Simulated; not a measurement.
# GaP₂ (quartet): trial inputs and their diagnosis at a displaced geometry (v2)

2 inputs are run for GaP₂ (quartet) as typed; the log has to tell whether the result can be used and what must change.

The runs use an electronic-structure code, Gaussian basis; the settings change from run to run.

35 further runs of the same task are left out: 24 that didn't finish, 11 set aside as unsound or not needed.

## (1) What is computed

The geometry is a PBE0/def2-TZVP stationary point (not a proven minimum) with its atoms shifted at random (size 0.100 Å). No spin-orbit coupling is included. 

3 atoms, charge 0, spin multiplicity 4.

Atoms are counted from 1 here; the program's logs count them from 0.

Bond lengths: P1–Ga2 2.198 Å, Ga2–P3 2.213 Å. Angles: P1–Ga2–P3 173.6°.

## (2) Input 1

Contents of in.yaml:

```yaml
crystal:
  periodic: [false, false, false]
  atoms:
    - {symbol: P, position_ang: [0.084376, 0.005225, 2.198298]}
    - {symbol: Ga, position_ang: [-0.080498, 0.013599, 0.006591]}
    - {symbol: P, position_ang: [-0.003878, -0.018825, -2.204889]}
basis:
  gaussian: {orbitals: cc-pVDZ}
magnetization: {spin_polarized: false, initial_magnetization: 3}
correlation: {method: fic_mrcisd_q, electrons: valence, active_space: {window: {electrons: 5, orbitals: 5}, states: [{multiplicity: 4, weights: [0]}]}}
```

Launch:

```console
$ dft run in.yaml --threads 1 --pin off --events-out ev --progress --plain --max-ram 2393MiB
```

The log of the run:

```text
Error: set 0 asks for 1 states and needs as many positive weights; it has [0.0]
```

It took 0.03 s on 1 thread of Intel Xeon at 2.50GHz, shared host.

Diagnosis: The run was refused. The list of states asked for (weights, spin or count) can't be met. Cure: mend what the message names.

## (3) Input 2

Contents of in.yaml:

```yaml
crystal:
  periodic: [false, false, false]
  atoms:
    - {symbol: P, position_ang: [0.084376, 0.005225, 2.198298]}
    - {symbol: Ga, position_ang: [-0.080498, 0.013599, 0.006591]}
    - {symbol: P, position_ang: [-0.003878, -0.018825, -2.204889]}
basis:
  gaussian: {orbitals: def2-SVP}
magnetization: {spin_polarized: false, initial_magnetization: 3}
correlation: {method: fic_mrcisd_q, electrons: outside_noble_gas, active_space: {window: {electrons: 5, orbitals: 5}, states: [{multiplicity: 4, weights: [0]}]}}
```

Launched as before.

The log of the run:

```text
Error: set 0 asks for 1 states and needs as many positive weights; it has [0.0]
```

It took 0.03 s on 1 thread of Intel Xeon at 2.50GHz, shared host.

**Diagnosis.** The run was refused. The list of states asked for (weights, spin or count) can't be met. Cure: mend what the message names.

## (4) How the runs ended

```tsv
input	level	ended	cause	time
1	MRCISD+Q(5,5)/cc-pVDZ	refused	the list of states asked for (weights, spin or count) can't be met	0.03 s
2	MRCISD+Q(5,5)/def2-SVP	refused	the list of states asked for (weights, spin or count) can't be met	0.03 s
```

2 refused.
